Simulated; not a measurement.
# CH4AlCl2FO: two geometries relaxed, part 2 of 3

Aim: relax the geometries before and after the reaction (exchange4), and see whether they are two minima and how far apart in energy. Meant to form: Al1–O6, H5–F2; to break: Al1–F2, H5–O6. The start is a guess near the saddle point, from which both ends are pulled out.

RKS B3LYP/def2-SVP. Earlier steps stand in the parts before.

## (3) Relaxing end A

It starts where the restrained run ended.

File input.yaml:

```yaml
crystal:
  periodic: [false, false, false]
  atoms:
    - { symbol: Al, position_ang: [-0.732785, 1.937736, -0.991251] }
    - { symbol: F, position_ang: [0.972667, 1.914078, -0.70471] }
    - { symbol: Cl, position_ang: [-1.425103, 0.94397, -2.68533] }
    - { symbol: Cl, position_ang: [-1.956582, 3.111691, 0.219248] }
    - { symbol: H, position_ang: [1.079505, 0.193137, 0.62881] }
    - { symbol: O, position_ang: [0.312427, -0.284815, 0.983306] }
    - { symbol: C, position_ang: [0.428647, -1.662143, 0.69021] }
    - { symbol: H, position_ang: [-0.520255, -2.144133, 0.972264] }
    - { symbol: H, position_ang: [1.237872, -2.148974, 1.271199] }
    - { symbol: H, position_ang: [0.603807, -1.860647, -0.383746] }
basis:
  gaussian: { orbitals: def2-SVP }
hamiltonian:
  xc: b3lyp
relax:
  f_tol: 0.03
  max_steps: 50
output:
  orbitals: {}
```

Command:

```
$ dft run input.yaml --threads 2 --pin off --max-ram 3072MiB --backend cpu --events-out ev --progress --plain --runs-dir out
```

Log:

```text
Warning: RAYON_NUM_THREADS=2 ignored (pool sized by the plan → 2); use --threads N
The last accepted step is kept in <dir> (removed where the run ends without a failure and the disk answers)
Engine: dft, x86_64-unknown-linux-gnu
Functional definition: B3LYP
  parameter a0 = 0.2
  parameter ax = 0.72
  parameter ac = 0.81
  exchange = (1 - a0 - ax)*slater_x + ax*b88_x + a0*exact_x
  correlation = (1 - ac)*vwn_rpa_c + ac*lyp_c
1173 factors; integrals over basis functions are off by at most 3.6e-4 eV
mean field evaluation 1: about -37494.7431 eV, gradient 5.7e1 eV
mean field evaluation 2: about -37485.8466 eV, gradient 9.2e1 eV
mean field evaluation 4: about -37500.9030 eV, gradient 3.0e0 eV
mean field evaluation 8: about -37500.9405 eV, gradient 6.8e-2 eV
mean field -37500.94052082 eV, -1378.1341450896 hartree, gradient 2.9e-5 eV, S^2 0.000000; 0 other end points of the search recorded, 0 dependent functions left out
the calculation of the forces begins
reference -37500.94080013 eV, -1378.1341553543 hartree; 37, 37 occupied and 79, 79 virtual orbitals, 1173 factors
relax step   1: F+E_penalty+E_count = -37500.94052082 eV  Δ(F+E_penalty+E_count) = +0.000e0 eV  max|allowed force component| = 1.615e0 eV/Å  Δτ_max = 0.0000 Å  (26 SCF iters, accepted)
these checks for a lower state are left out or cut short: starts, cluster_reference, orbital_swaps, neighbouring_geometries, increment
1173 factors; integrals over basis functions are off by at most 3.5e-4 eV
mean field evaluation 16: about -37500.8742 eV, gradient 9.1e0 eV
mean field -37501.16230152 eV, -1378.1422953801 hartree, gradient 2.3e-5 eV, S^2 0.000000; 0 other end points of the search recorded, 0 dependent functions left out
the calculation of the forces begins
reference -37501.16258120 eV, -1378.1423056583 hartree; 37, 37 occupied and 79, 79 virtual orbitals, 1173 factors
relax step   2: F+E_penalty+E_count = -37501.16230152 eV  Δ(F+E_penalty+E_count) = -2.218e-1 eV  max|allowed force component| = 1.313e0 eV/Å  Δτ_max = 0.1943 Å  (28 SCF iters, accepted)
these checks for a lower state are left out or cut short: starts, cluster_reference, orbital_swaps, neighbouring_geometries, increment
1173 factors; integrals over basis functions are off by at most 4.5e-4 eV
mean field -37501.47270360 eV, -1378.1537024460 hartree, gradient 7.7e-6 eV, S^2 0.000000; 0 other end points of the search recorded, 0 dependent functions left out
the calculation of the forces begins
reference -37501.47298298 eV, -1378.1537127133 hartree; 37, 37 occupied and 79, 79 virtual orbitals, 1173 factors
relax step   3: F+E_penalty+E_count = -37501.47270360 eV  Δ(F+E_penalty+E_count) = -3.104e-1 eV  max|allowed force component| = 9.116e-1 eV/Å  Δτ_max = 0.1945 Å  (29 SCF iters, accepted)
these checks for a lower state are left out or cut short: starts, cluster_reference, orbital_swaps, neighbouring_geometries, increment
1173 factors; integrals over basis functions are off by at most 4.8e-4 eV
mean field evaluation 32: about -37501.7624 eV, gradient 3.1e-1 eV
mean field -37501.76288041 eV, -1378.1643662474 hartree, gradient 7.0e-6 eV, S^2 0.000000; 0 other end points of the search recorded, 0 dependent functions left out
the calculation of the forces begins
reference -37501.76315797 eV, -1378.1643764472 hartree; 37, 37 occupied and 79, 79 virtual orbitals, 1173 factors
relax step   4: F+E_penalty+E_count = -37501.76288041 eV  Δ(F+E_penalty+E_count) = -2.902e-1 eV  max|allowed force component| = 8.080e-1 eV/Å  Δτ_max = 0.1964 Å  (29 SCF iters, accepted)
these checks for a lower state are left out or cut short: starts, cluster_reference, orbital_swaps, neighbouring_geometries, increment
1173 factors; integrals over basis functions are off by at most 5.1e-4 eV
mean field -37501.84933782 eV, -1378.1675434986 hartree, gradient 1.7e-5 eV, S^2 0.000000; 0 other end points of the search recorded, 0 dependent functions left out
the calculation of the forces begins
reference -37501.84961164 eV, -1378.1675535613 hartree; 37, 37 occupied and 79, 79 virtual orbitals, 1173 factors
relax step   5: F+E_penalty+E_count = -37501.84933782 eV  Δ(F+E_penalty+E_count) = -8.646e-2 eV  max|allowed force component| = 1.144e0 eV/Å  Δτ_max = 0.1949 Å  (29 SCF iters, accepted)
these checks for a lower state are left out or cut short: starts, cluster_reference, orbital_swaps, neighbouring_geometries, increment
1173 factors; integrals over basis functions are off by at most 3.2e-4 eV
mean field -37501.99564483 eV, -1378.1729201820 hartree, gradient 2.0e-5 eV, S^2 0.000000; 0 other end points of the search recorded, 0 dependent functions left out
the calculation of the forces begins
reference -37501.99591726 eV, -1378.1729301934 hartree; 37, 37 occupied and 79, 79 virtual orbitals, 1173 factors
relax step   6: F+E_penalty+E_count = -37501.99564483 eV  Δ(F+E_penalty+E_count) = -1.463e-1 eV  max|allowed force component| = 3.234e-1 eV/Å  Δτ_max = 0.2000 Å  (27 SCF iters, accepted)
these checks for a lower state are left out or cut short: starts, cluster_reference, orbital_swaps, neighbouring_geometries, increment
1173 factors; integrals over basis functions are off by at most 3.4e-4 eV
mean field -37502.03109352 eV, -1378.1742228971 hartree, gradient 1.8e-5 eV, S^2 0.000000; 0 other end points of the search recorded, 0 dependent functions left out
the calculation of the forces begins
reference -37502.03136356 eV, -1378.1742328211 hartree; 37, 37 occupied and 79, 79 virtual orbitals, 1173 factors
relax step   7: F+E_penalty+E_count = -37502.03109352 eV  Δ(F+E_penalty+E_count) = -3.545e-2 eV  max|allowed force component| = 4.283e-1 eV/Å  Δτ_max = 0.1957 Å  (28 SCF iters, accepted)
these checks for a lower state are left out or cut short: starts, cluster_reference, orbital_swaps, neighbouring_geometries, increment
1173 factors; integrals over basis functions are off by at most 3.3e-4 eV
mean field evaluation 64: about -37502.0428 eV, gradient 8.4e-6 eV
mean field -37502.04279655 eV, -1378.1746529756 hartree, gradient 8.4e-6 eV, S^2 0.000000; 0 other end points of the search recorded, 0 dependent functions left out
the calculation of the forces begins
reference -37502.04306657 eV, -1378.1746628988 hartree; 37, 37 occupied and 79, 79 virtual orbitals, 1173 factors
relax step   8: F+E_penalty+E_count = -37502.04279655 eV  Δ(F+E_penalty+E_count) = -1.170e-2 eV  max|allowed force component| = 1.761e-1 eV/Å  Δτ_max = 0.0305 Å  (30 SCF iters, accepted)
these checks for a lower state are left out or cut short: starts, cluster_reference, orbital_swaps, neighbouring_geometries, increment
1173 factors; integrals over basis functions are off by at most 3.2e-4 eV
mean field -37502.04656160 eV, -1378.1747913386 hartree, gradient 8.6e-6 eV, S^2 0.000000; 0 other end points of the search recorded, 0 dependent functions left out
the calculation of the forces begins
reference -37502.04683111 eV, -1378.1748012431 hartree; 37, 37 occupied and 79, 79 virtual orbitals, 1173 factors
relax step   9: F+E_penalty+E_count = -37502.04656160 eV  Δ(F+E_penalty+E_count) = -3.765e-3 eV  max|allowed force component| = 2.001e-1 eV/Å  Δτ_max = 0.0237 Å  (30 SCF iters, accepted)
these checks for a lower state are left out or cut short: starts, cluster_reference, orbital_swaps, neighbouring_geometries, increment
1173 factors; integrals over basis functions are off by at most 3.2e-4 eV
mean field -37502.04878075 eV, -1378.1748728911 hartree, gradient 8.6e-6 eV, S^2 0.000000; 0 other end points of the search recorded, 0 dependent functions left out
the calculation of the forces begins
reference -37502.04905043 eV, -1378.1748828014 hartree; 37, 37 occupied and 79, 79 virtual orbitals, 1173 factors
relax step  10: F+E_penalty+E_count = -37502.04878075 eV  Δ(F+E_penalty+E_count) = -2.219e-3 eV  max|allowed force component| = 4.924e-2 eV/Å  Δτ_max = 0.0252 Å  (29 SCF iters, accepted)
these checks for a lower state are left out or cut short: starts, cluster_reference, orbital_swaps, neighbouring_geometries, increment
1173 factors; integrals over basis functions are off by at most 3.2e-4 eV
mean field -37502.04365420 eV, -1378.1746844935 hartree, gradient 8.6e-6 eV, S^2 0.000000; 0 other end points of the search recorded, 0 dependent functions left out
the calculation of the forces begins
reference -37502.04392376 eV, -1378.1746943997 hartree; 37, 37 occupied and 79, 79 virtual orbitals, 1173 factors
relax step  11: F+E_penalty+E_count = -37502.04365420 eV  Δ(F+E_penalty+E_count) = +5.127e-3 eV  max|allowed force component| = 6.723e-1 eV/Å  Δτ_max = 0.0409 Å  (29 SCF iters, rejected (line search))
these checks for a lower state are left out or cut short: starts, cluster_reference, orbital_swaps, neighbouring_geometries, increment
1173 factors; integrals over basis functions are off by at most 3.2e-4 eV
mean field -37502.04980379 eV, -1378.1749104870 hartree, gradient 8.4e-6 eV, S^2 0.000000; 0 other end points of the search recorded, 0 dependent functions left out
the calculation of the forces begins
reference -37502.05007353 eV, -1378.1749203996 hartree; 37, 37 occupied and 79, 79 virtual orbitals, 1173 factors
relax step  12: F+E_penalty+E_count = -37502.04980379 eV  Δ(F+E_penalty+E_count) = -1.023e-3 eV  max|allowed force component| = 1.690e-2 eV/Å  Δτ_max = 0.0200 Å  (30 SCF iters, accepted)
these checks for a lower state are left out or cut short: starts, cluster_reference, orbital_swaps, neighbouring_geometries, increment
1173 factors; integrals over basis functions are off by at most 3.2e-4 eV
mean field evaluation 96: about -37502.0503 eV, gradient 1.8e-5 eV
mean field -37502.05027042 eV, -1378.1749276353 hartree, gradient 8.1e-6 eV, S^2 0.000000; 0 other end points of the search recorded, 0 dependent functions left out
the calculation of the forces begins
reference -37502.05054046 eV, -1378.1749375590 hartree; 37, 37 occupied and 79, 79 virtual orbitals, 1173 factors
relax step  13: F+E_penalty+E_count = -37502.05027042 eV  Δ(F+E_penalty+E_count) = -4.666e-4 eV  max|allowed force component| = 4.456e-2 eV/Å  Δτ_max = 0.0346 Å  (28 SCF iters, accepted)
these checks for a lower state are left out or cut short: starts, cluster_reference, orbital_swaps, neighbouring_geometries, increment
1173 factors; integrals over basis functions are off by at most 3.2e-4 eV
mean field -37502.05054334 eV, -1378.1749376650 hartree, gradient 8.1e-6 eV, S^2 0.000000; 0 other end points of the search recorded, 0 dependent functions left out
the calculation of the forces begins
reference -37502.05081339 eV, -1378.1749475892 hartree; 37, 37 occupied and 79, 79 virtual orbitals, 1173 factors
relax step  14: F+E_penalty+E_count = -37502.05054334 eV  Δ(F+E_penalty+E_count) = -2.729e-4 eV  max|allowed force component| = 5.065e-2 eV/Å  Δτ_max = 0.0408 Å  (29 SCF iters, accepted)
these checks for a lower state are left out or cut short: starts, cluster_reference, orbital_swaps, neighbouring_geometries, increment
1173 factors; integrals over basis functions are off by at most 3.2e-4 eV
mean field -37502.05080658 eV, -1378.1749473386 hartree, gradient 7.9e-6 eV, S^2 0.000000; 0 other end points of the search recorded, 0 dependent functions left out
the calculation of the forces begins
reference -37502.05107656 eV, -1378.1749572605 hartree; 37, 37 occupied and 79, 79 virtual orbitals, 1173 factors
relax step  15: F+E_penalty+E_count = -37502.05080658 eV  Δ(F+E_penalty+E_count) = -2.632e-4 eV  max|allowed force component| = 2.633e-2 eV/Å  Δτ_max = 0.0337 Å  (30 SCF iters, accepted)
1173 factors; integrals over basis functions are off by at most 3.2e-4 eV
mean field evaluation 128: about -37502.0508 eV, gradient 4.2e-4 eV
mean field -37502.05080658 eV, -1378.1749473386 hartree, gradient 7.9e-6 eV, S^2 0.000000; 1 other end points of the search recorded, 0 dependent functions left out
the calculation of the forces begins
reference -37502.05107656 eV, -1378.1749572605 hartree; 37, 37 occupied and 79, 79 virtual orbitals, 1173 factors
Total energy: -37502.05107656 eV, -1378.1749572605 hartree
Atom 0 at    -0.432215     1.404111    -0.593052 Å, force     0.026333    -0.010920     0.012801 eV/Å
Atom 1 at     1.017333     2.236051    -0.772974 Å, force    -0.017539     0.008223    -0.013236 eV/Å
Atom 2 at    -1.099104     0.290897    -2.271532 Å, force     0.006857     0.005692     0.003567 eV/Å
Atom 3 at    -1.907029     2.273456     0.640235 Å, force     0.005639    -0.001508    -0.000996 eV/Å
Atom 4 at     1.413647     0.254072     0.427781 Å, force     0.001217    -0.005032     0.004731 eV/Å
Atom 5 at     0.464527     0.047516     0.471332 Å, force    -0.022116     0.015537    -0.013723 eV/Å
Atom 6 at     0.198428    -1.369251     0.511198 Å, force     0.002025     0.005958     0.005740 eV/Å
Atom 7 at    -0.878108    -1.481807     0.683423 Å, force    -0.008861    -0.007647     0.002201 eV/Å
Atom 8 at     0.752985    -1.815157     1.347630 Å, force     0.006150    -0.008434     0.004295 eV/Å
Atom 9 at     0.469737    -1.839988    -0.444042 Å, force     0.000297    -0.001869    -0.005379 eV/Å
Dipole moment:     0.564646    -0.999183     0.520481 e Å
```

It took 46 s on 2 threads of Intel Xeon Platinum 8488C (Sapphire Rapids), shared host; peak memory 0.29 GiB.

Step by step:

| step | energy from step 1 (eV) | largest force component (eV/Å) |
| --- | --- | --- |
| 1 | 0.0000 | 1.6152 |
| 2 | -0.2218 | 1.3132 |
| 3 | -0.5322 | 0.9116 |
| 4 | -0.8224 | 0.8080 |
| 5 | -0.9088 | 1.1441 |
| 6 | -1.0551 | 0.3234 |
| 7 | -1.0906 | 0.4283 |
| 8 | -1.1023 | 0.1761 |
| 9 | -1.1060 | 0.2001 |
| 10 | -1.1083 | 0.0492 |
| 11x | -1.1031 | 0.6723 |
| 12 | -1.1093 | 0.0169 |
| 13 | -1.1097 | 0.0446 |
| 14 | -1.1100 | 0.0506 |
| 15 | -1.1103 | 0.0263 |

Step 1 is the start. 1 step was tried and not accepted (marked x).

After: Bond lengths: Al1–F2 1.681 Å, Al1–Cl3 2.122 Å, Al1–Cl4 2.110 Å, Al1–O6 1.944 Å, H5–O6 0.972 Å, O6–C7 1.442 Å, C7–H8 1.096 Å, C7–H9 1.098 Å, C7–H10 1.099 Å. Angles (14 of 15 angles, heavy atoms first): F2–Al1–Cl3 116.5°, F2–Al1–Cl4 117.5°, F2–Al1–O6 90.4°, Cl3–Al1–Cl4 117.3°, Cl3–Al1–O6 102.2°, Cl4–Al1–O6 106.9°, Al1–O6–C7 128.0°, Al1–O6–H5 106.1°, H5–O6–C7 113.0°, O6–C7–H8 106.6°, O6–C7–H9 109.1°, O6–C7–H10 110.6°, H8–C7–H9 109.5°, H8–C7–H10 109.6°.

Pairs that crossed the distance rule for bonds on the way: came closer Al1–O6.

[end of part 2 of 3]
